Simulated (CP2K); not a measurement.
# C2H6Ge2 (SMILES [GeH3][C]#[C][GeH3]) at PM3

What is the vertical electron affinity of C2H6Ge2 at PM3? 

The results are computed with CP2K 2026.2.

2 further runs of the same task are left out: 1 that didn't finish, 1 set aside as unsound or not needed.

### Step 1. The structure to begin with

C2H6Ge2 has 10 atoms, charge 0, and is taken as a singlet. As SMILES, `[GeH3][C]#[C][GeH3]`. Geometry: a rough force-field guess.

Bond lengths: Ge1–C2 1.875 Å, C2–C3 1.211 Å, C3–Ge4 1.847 Å, Ge1–H5 1.614 Å, Ge1–H6 1.572 Å, Ge1–H7 1.529 Å, Ge4–H8 1.572 Å, Ge4–H9 1.627 Å, Ge4–H10 1.506 Å. Some angles: Ge1–C2–C3 179.3°, C2–C3–Ge4 175.6°, C2–Ge1–H5 107.7°, C2–Ge1–H6 110.3°, C2–Ge1–H7 112.9°, C3–Ge4–H8 107.5°, C3–Ge4–H9 108.3°, C3–Ge4–H10 114.6°, H5–Ge1–H6 106.2°, H5–Ge1–H7 108.9°.

### Step 2. The energy at PM3

calc.inp reads:

```
&GLOBAL
 PROJECT calc
 RUN_TYPE ENERGY
 PRINT_LEVEL MEDIUM
&END GLOBAL
&FORCE_EVAL
 METHOD Quickstep
 &DFT
  &QS
   METHOD PM3
   EPS_DEFAULT 1.0E-10
   &SE
    &COULOMB
     CUTOFF [angstrom] 50
     RC_RANGE [angstrom] 0
    &END COULOMB
    &EXCHANGE
     CUTOFF [angstrom] 50
     RC_RANGE [angstrom] 0
    &END EXCHANGE
   &END SE
  &END QS
  &POISSON
   PERIODIC NONE
   POISSON_SOLVER ANALYTIC
  &END POISSON
  &SCF
   SCF_GUESS ATOMIC
   EPS_SCF 1.0E-06
   MAX_SCF 80
   &DIAGONALIZATION
    ALGORITHM STANDARD
   &END DIAGONALIZATION
   &MIXING
    METHOD DIRECT_P_MIXING
    ALPHA 0.4
   &END MIXING
  &END SCF
  &PRINT
   &MOMENTS
    PERIODIC F
    REFERENCE COM
    MAX_MOMENT 1
   &END MOMENTS
   &MO ON
    ENERGIES T
    OCCUPATION_NUMBERS T
    NDIGITS 6
    &EACH
     QS_SCF 0
    &END EACH
    ADD_LAST NUMERIC
   &END MO
   &HIRSHFELD OFF
   &END HIRSHFELD
  &END PRINT
 &END DFT
 &SUBSYS
  &CELL
   ABC 20.3 22.4 19
   PERIODIC NONE
  &END CELL
  &COORD
   UNIT bohr
   Ge     1.9299773     4.2121995    -0.4813132
   C      0.4257553     1.0229088    -0.1281234
   C     -0.5236431    -1.0487980     0.0873053
   Ge    -1.7272097    -4.3002608     0.4837699
   H      0.3199306     5.7717905    -2.5486736
   H      1.7170052     5.7404210     2.0565889
   H      4.6797178     4.0680134    -1.3547447
   H     -3.5073317    -4.8826744    -1.8224519
   H     -3.4510178    -4.3864323     3.0273413
   H      0.2940414    -6.2939218     0.6859706
  &END COORD
  &TOPOLOGY
   &CENTER_COORDINATES
   &END CENTER_COORDINATES
  &END TOPOLOGY
 &END SUBSYS
&END FORCE_EVAL
```

The run is started by

```bash
$ OMP_NUM_THREADS=1 cp2k.psmp -i calc.inp > calc.out 2>&1
```

The log of the run (excerpt; [...] marks lines left out):

```text
CP2K| version string:                                       CP2K version 2026.2
[...]
 GLOBAL| Method name                                                        CP2K
[...]
 GLOBAL| Run type                                                         ENERGY
[...]
                             - Atoms:                                         10
[...]
                             - Spherical basis functions:                     22
[...]
 Number of electrons:                                                         22
[...]
     1 P_Mix/Diag. 0.40E+00    0.0     0.94230682       -13.4248348091 -1.34E+01
[...]
    16 DIIS/Diag.  0.77E-07    0.0     0.00000018       -18.3984843959 -5.58E-13
  *** SCF run converged in    16 steps ***
  Core-core repulsion energy [eV]:                            945.02570248095856
  Core Hamiltonian energy [eV]:                              -738.38190343833298
  Two-electron integral energy [eV]:                        -1414.58404063752937
  Electronic energy [eV]:                                   -1445.67392375709755
  Total energy [eV]:                                         -500.64822127613911
  Atomic reference energy [eV]:                               505.07025589696735
  Heat of formation [kcal/mol]:                               101.97454896734715
[...]
 SE_DIPOLE| Moment [Debye]          0.04679115      -0.10180510      -0.03756031
 SE_DIPOLE| Derivative [a.u.]       0.00000000       0.00000000       0.00000000
 ENERGY| Total FORCE_EVAL ( QS ) energy [hartree]            -18.398484395916277
[...]
```

It took 0.22 s on 1 thread of Arm Neoverse V2, shared host.

### Step 3. The doublet anion

gas.inp reads:

```
&global
 project_name gas
 run_type ENERGY
 print_level MEDIUM
&end

&force_eval
 method QUICKSTEP
 &dft
  charge -1
  multiplicity 2
  lsd T
  ! Quickstep
  &qs
   method PM3
   eps_default 1.0E-10
   &se
    &coulomb
     cutoff [angstrom] 50
     rc_range [angstrom] 0
    &end
    &exchange
     cutoff [angstrom] 50
     rc_range [angstrom] 0
    &end
   &end
  &end
  ! no periodic images
  &poisson
   periodic NONE
   poisson_solver ANALYTIC
  &end
  &scf
   scf_guess ATOMIC
   eps_scf 1.0E-06
   max_scf 30
   &ot
    minimizer DIIS
    preconditioner FULL_ALL
   &end
   &outer_scf
    eps_scf 1.0E-06
    max_scf 8
   &end
  &end
  &print
   &moments
    periodic F
    reference COM
    max_moment 1
   &end
   &mo_cubes
    nlumo 3
    nhomo -1
    write_cube F
   &end
   &hirshfeld OFF
   &end
  &end
 &end
 &subsys
  &cell
   abc 20.3 22.4 19
   periodic NONE
  &end
  &coord
   UNIT bohr
   Ge     1.9299773     4.2121995    -0.4813132
   C      0.4257553     1.0229088    -0.1281234
   C     -0.5236431    -1.0487980     0.0873053
   Ge    -1.7272097    -4.3002608     0.4837699
   H      0.3199306     5.7717905    -2.5486736
   H      1.7170052     5.7404210     2.0565889
   H      4.6797178     4.0680134    -1.3547447
   H     -3.5073317    -4.8826744    -1.8224519
   H     -3.4510178    -4.3864323     3.0273413
   H      0.2940414    -6.2939218     0.6859706
  &end
  &topology
   &center_coordinates
   &end
  &end
 &end
&end
```

The run is started by

```bash
$ OMP_NUM_THREADS=1 cp2k.psmp -i gas.inp > gas.out 2>&1
```

The log of the run (excerpt; [...] marks lines left out):

```text
CP2K| version string:                                       CP2K version 2026.2
[...]
 GLOBAL| Method name                                                        CP2K
[...]
 GLOBAL| Run type                                                         ENERGY
[...]
                             - Atoms:                                         10
[...]
                             - Spherical basis functions:                     22
[...]
 Number of electrons:                                                         12
[...]
     1 OT DIIS     0.15E+00    0.0     0.15810971       -15.0067279577 -1.50E+01
[...]
    21 OT DIIS     0.15E+00    0.0     0.00000099       -18.4245230208 -1.07E-10
  *** SCF run converged in    21 steps ***
  Core-core repulsion energy [eV]:                            945.02570248095856
  Core Hamiltonian energy [eV]:                              -758.29571727546340
  Two-electron integral energy [eV]:                        -1376.17350699676331
  Electronic energy [eV]:                                   -1446.38247077384517
  Total energy [eV]:                                         -501.35676829288650
  Atomic reference energy [eV]:                               505.07025589696735
  Heat of formation [kcal/mol]:                                85.63506530192012
[...]
 SE_DIPOLE| Moment [Debye]         -4.17552352      -7.96931960       2.15785878
 SE_DIPOLE| Derivative [a.u.]       0.00000000       0.00000000       0.00000000
 *** WARNING in qs_scf_post_se.F:140 :: Printing of MO cube files not ***
 *** implemented for Semi-Empirical method.                           ***
 ENERGY| Total FORCE_EVAL ( QS ) energy [hartree]            -18.424523020797778
[...]
```

It took 0.8 s on 1 thread of Arm Neoverse V2, shared host.

### Step 4. What came out

Level: PM3.

```
                                         quantity           value
                    singlet C2H6Ge2: total energy    -18.39848 Eh
                   singlet C2H6Ge2: dipole moment          0.12 D
                     singlet C2H6Ge2: HOMO energy       -10.17 eV
               singlet C2H6Ge2: heat of formation  102.0 kcal/mol
                      doublet anion: total energy    -18.42452 Eh
                 doublet anion: heat of formation   85.6 kcal/mol
vertical electron affinity (to the doublet anion)        0.709 eV
```

**Reading.** At fixed nuclei the extra electron is bound by 0.71 eV (68.4 kJ/mol). A minimal valence basis can't be trusted even for the sign of an electron affinity.
